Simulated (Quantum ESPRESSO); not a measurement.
# MoSe (Pm-3m) in Quantum ESPRESSO: further runs, part 2 of 2

Quantum ESPRESSO 7.5. The steps go on from the part before.

**3. Single point, LDA+U**

The input, pw.in:

```
&CONTROL
  calculation = 'scf'
  prefix = 'pwscf'
  outdir = './tmp'
  pseudo_dir = './pseudo'
  tprnfor = .true.
  tstress = .true.
  disk_io = 'nowf'
/
&SYSTEM
  ibrav = 0
  nat = 2
  ntyp = 2
  ecutwfc = 60
  ecutrho = 440
  nbnd = 19
  input_dft = 'pz'
  occupations = 'smearing'
  smearing = 'fd'
  degauss = 0.00367493
/
&ELECTRONS
  conv_thr = 4d-10
  electron_maxstep = 120
  mixing_beta = 0.3
/
ATOMIC_SPECIES
Mo    95.9500 Mo_ONCV_PBE-1.0.oncvpsp.upf
Se    78.9710 Se_pbe_v1.uspp.F.UPF
CELL_PARAMETERS angstrom
   3.5002295900    0.0000000000    0.0000000000
   0.0000000000    3.5002295900    0.0000000000
   0.0000000000    0.0000000000    3.5002295900
ATOMIC_POSITIONS angstrom
Mo     0.0000000000    0.0000000000    0.0000000000
Se     1.7501147950    1.7501147950    1.7501147950
K_POINTS automatic
8 8 8 0 0 0
HUBBARD {ortho-atomic}
U Mo-4d 3.0
```

Potentials or basis: SSSP 1.3 efficiency PBE.

The run is started by

```
OMP_NUM_THREADS=1 pw.x -in pw.in > pw.out
```

pw.out:

```text
This program is part of the open-source Quantum ESPRESSO suite
     for quantum simulation of materials; please cite
         "P. Giannozzi et al., J. Phys.:Condens. Matter 21 395502 (2009);
         "P. Giannozzi et al., J. Phys.:Condens. Matter 29 465901 (2017);
         "P. Giannozzi et al., J. Chem. Phys. 152 154105 (2020);
     in publications or presentations arising from this work. More details at

     IMPORTANT: XC functional enforced from input :
     Exchange-correlation= PZ
                           (   1   1   0   0   0   0   0)
     Any further DFT definition will be discarded
     Please, verify this is what you really want

     Message from routine setup:
     using ibrav=0 with symmetry is DISCOURAGED, use correct ibrav instead

     G-vector sticks info
     --------------------
     sticks:   dense  smooth     PW     G-vecs:    dense   smooth      PW
     Sum        1533     845    253                45025    18037    3071

     Using Slab Decomposition

     bravais-lattice index     =            0
     lattice parameter (alat)  =       6.6145  a.u.
     unit-cell volume          =     289.3918 (a.u.)^3
     number of atoms/cell      =            2
     number of atomic types    =            2
     number of electrons       =        20.00
     number of Kohn-Sham states=           19
     kinetic-energy cutoff     =      60.0000  Ry
     charge density cutoff     =     440.0000  Ry
     scf convergence threshold =      4.0E-10
     mixing beta               =       0.3000
     number of iterations used =            8  plain     mixing
     Exchange-correlation= PZ
                           (   1   1   0   0   0   0   0)
     Hubbard projectors: ortho-atomic
     Hubbard parameters of DFT+U (Dudarev formulation) in eV:
     U(Mo-4d) =  3.0000

     Internal variables: lda_plus_u =T, lda_plus_u_kind = 0

     Internal variables: orbital_resolved =F, hub_pot_fix =F, apply_U = F

     celldm(1)=   6.614475  celldm(2)=   0.000000  celldm(3)=   0.000000
     celldm(4)=   0.000000  celldm(5)=   0.000000  celldm(6)=   0.000000

     crystal axes: (cart. coord. in units of alat)
               a(1) = (   1.000000   0.000000   0.000000 )
               a(2) = (   0.000000   1.000000   0.000000 )
               a(3) = (   0.000000   0.000000   1.000000 )

     reciprocal axes: (cart. coord. in units 2 pi/alat)
               b(1) = (  1.000000  0.000000  0.000000 )
               b(2) = (  0.000000  1.000000  0.000000 )
               b(3) = (  0.000000  0.000000  1.000000 )

[... 107 lines left out ...]

     Starting wfcs are   14 randomized atomic wfcs +    5 random wfcs

     Self-consistent Calculation

     iteration #  1     ecut=    60.00 Ry     beta= 0.30
     Davidson diagonalization with overlap
     ethr =  1.00E-02,  avg # of iterations =  4.3

     =================== HUBBARD OCCUPATIONS ===================
     ------------------------ ATOM    1 ------------------------
     Tr[ns(  1)] =   4.96967
     eigenvalues:
       0.448  0.448  0.448  0.570  0.570
     eigenvectors (columns):
      -0.000  0.000 -0.000 -0.118 -0.993
      -0.226  0.829 -0.512 -0.000  0.000
      -0.618  0.285  0.733 -0.000  0.000
       0.000 -0.000  0.000 -0.993  0.118
       0.753  0.482  0.447  0.000 -0.000
     occupation matrix ns (before diag.):
       0.570 -0.000 -0.000 -0.000  0.000
      -0.000  0.448 -0.000  0.000  0.000
      -0.000 -0.000  0.448  0.000  0.000
      -0.000  0.000  0.000  0.570 -0.000
       0.000  0.000  0.000 -0.000  0.448

     Number of occupied Hubbard levels =    4.9697

     Threshold (ethr) on eigenvalues was too large:
     Diagonalizing with lowered threshold

     Davidson diagonalization with overlap
     ethr =  7.19E-05,  avg # of iterations =  3.4

     total energy              =    -179.74529619 Ry
     estimated scf accuracy    <       0.01527679 Ry
[... 148 lines left out ...]
     iteration # 23     ecut=    60.00 Ry     beta= 0.30
     Davidson diagonalization with overlap
     ethr =  1.03E-11,  avg # of iterations =  4.5

     End of self-consistent calculation

     =================== HUBBARD OCCUPATIONS ===================
     ------------------------ ATOM    1 ------------------------
     Tr[ns(  1)] =   4.94826
     eigenvalues:
       0.246  0.246  0.246  0.869  0.869
     eigenvectors (columns):
       0.000  0.000  0.000  0.060  0.998
       0.212  0.951 -0.225 -0.000 -0.000
       0.636 -0.309 -0.707 -0.000  0.000
      -0.000 -0.000 -0.000 -0.998  0.060
      -0.742  0.006 -0.671  0.000  0.000
     occupation matrix ns (before diag.):
       0.869 -0.000  0.000  0.000  0.000
      -0.000  0.246 -0.000  0.000  0.000
       0.000 -0.000  0.246  0.000  0.000
       0.000  0.000  0.000  0.869 -0.000
[... 204 lines left out ...]
   -49.9886 -23.9832 -23.9832 -23.9711  -1.1002   6.3138   6.3138   6.6827
    10.8249  11.6203  13.0304  13.0304  14.1703  14.3109  15.6851  15.6851
    18.8989  26.4285  28.8684

          k =-0.5000-0.5000-0.5000 (  2272 PWs)   bands (ev):

   -49.9879 -23.9819 -23.9819 -23.9819  -0.9831   6.2607   6.2607   6.2607
    11.6294  11.6294  13.9902  13.9902  13.9902  14.4665  14.4665  14.4665
    17.8829  29.3804  29.3805

     the Fermi energy is    11.4817 ev

!    total energy              =    -179.75543817 Ry
     estimated scf accuracy    <          2.0E-10 Ry
     smearing contrib. (-TS)   =      -0.00158746 Ry
     internal energy E=F+TS    =    -179.75385071 Ry

     The total energy is F=E-TS. E is the sum of the following terms:
     one-electron contribution =     -45.75300432 Ry
     hartree contribution      =      30.14322370 Ry
     xc contribution           =     -44.43166802 Ry
     ewald contribution        =    -119.88528529 Ry
     Hubbard energy            =       0.17288323 Ry

     convergence has been achieved in  23 iterations

     Forces acting on atoms (cartesian axes, Ry/au):

     atom    1 type  1   force =     0.00000000    0.00000000    0.00000000
     atom    2 type  2   force =     0.00000000    0.00000000    0.00000000

     Total force =     0.000000     Total SCF correction =     0.000000

     Computing stress (Cartesian axis) and pressure

          total   stress  (Ry/bohr**3)                   (kbar)     P=     -239.06
  -0.00162511   0.00000000   0.00000000         -239.06        0.00        0.00
   0.00000000  -0.00162511   0.00000000            0.00     -239.06        0.00
   0.00000000   0.00000000  -0.00162511            0.00        0.00     -239.06

=------------------------------------------------------------------------------=
   JOB DONE.
=------------------------------------------------------------------------------=
```

Wall time 60 s (1 thread of Arm Neoverse V2, shared host); peak memory 0.21 GiB.

What came out:

- Free energy: -2445.6973 eV
- Pressure: -23.9 GPa
- Band gap on the k mesh: none (metal or under the smearing width)

Eigenvalues of the final occupation matrices:
```tsv
site	spin	trace	eigenvalues
Mo 1 4d	each	2.47	0.25 0.25 0.25 0.87 0.87
```

Caveat: the potentials were made for another functional, which shifts forces and pressure; U without spin polarisation on a metal has little footing.

**4. Single point, LDA+U**

pw.in, as its differences from that of step 3:

```diff
@@ -39,2 +39,2 @@
 HUBBARD {ortho-atomic}
-U Mo-4d 3.0
+U Mo-4d 4.0
```

The run is started by

```
OMP_NUM_THREADS=1 pw.x -in pw.in > pw.out
```

Wall time 96 s (1 thread of Arm Neoverse V2, shared host); peak memory 0.21 GiB.

Results (log left out):

- Free energy: -2445.1034 eV
- Pressure: -17.7 GPa
- Band gap on the k mesh: 0.89 eV, indirect (least direct gap 0.92 eV)

Levels at points of the mesh, in eV from the valence-band top:
```csv
k point,band 7,band 8,band 9,band 10,band 11,band 12,band 13,band 14
"(0.00, 0.00, 0.00)",-3.55,-1.11,-1.11,-1.11,0.94,1.83,1.83,1.83
"(0.00, 0.00, -0.50)",-3.04,-1.75,-1.75,-0.03,2.00,3.55,3.55,4.30
"(0.00, -0.50, -0.50)",-4.26,-3.14,-0.08,0.00,0.92,0.92,1.06,3.10
"(-0.50, -0.50, -0.50)",-4.48,-4.48,-0.01,-0.01,3.02,3.02,3.02,3.86
```

Eigenvalues of the final occupation matrices:
```csv
site,spin,trace,eigenvalues
Mo 1 4d,each,2.43,0.18 0.18 0.18 0.95 0.95
```

Caveat: the potentials were made for another functional, which shifts forces and pressure. A k mesh can miss the band edges.

**5. Summary**

| U | gap on the mesh (eV) | pressure (GPa) |
| --- | --- | --- |
| Mo d U = 2 eV | none | -32.0 |
| Mo d U = 3 eV | none | -23.9 |
| Mo d U = 4 eV | 0.89 | -17.7 |

Alike in all rows: task single point; level LDA+U; potentials or basis SSSP 1.3 efficiency PBE; no spin polarisation; cell as given; k mesh 8 × 8 × 8; cutoff (eV) 816; smearing fermi-dirac 0.05 eV.

On the cell as given the gap runs from zero (LDA+U) to 0.89 eV (LDA+U).

Caveats: the potentials were made for another functional, which shifts forces and pressure; U without spin polarisation on a metal has little footing (some runs); the pressure on the cell as given is tens of GPa (some runs).

Absolute energies hang on the potentials; compare differences alone.
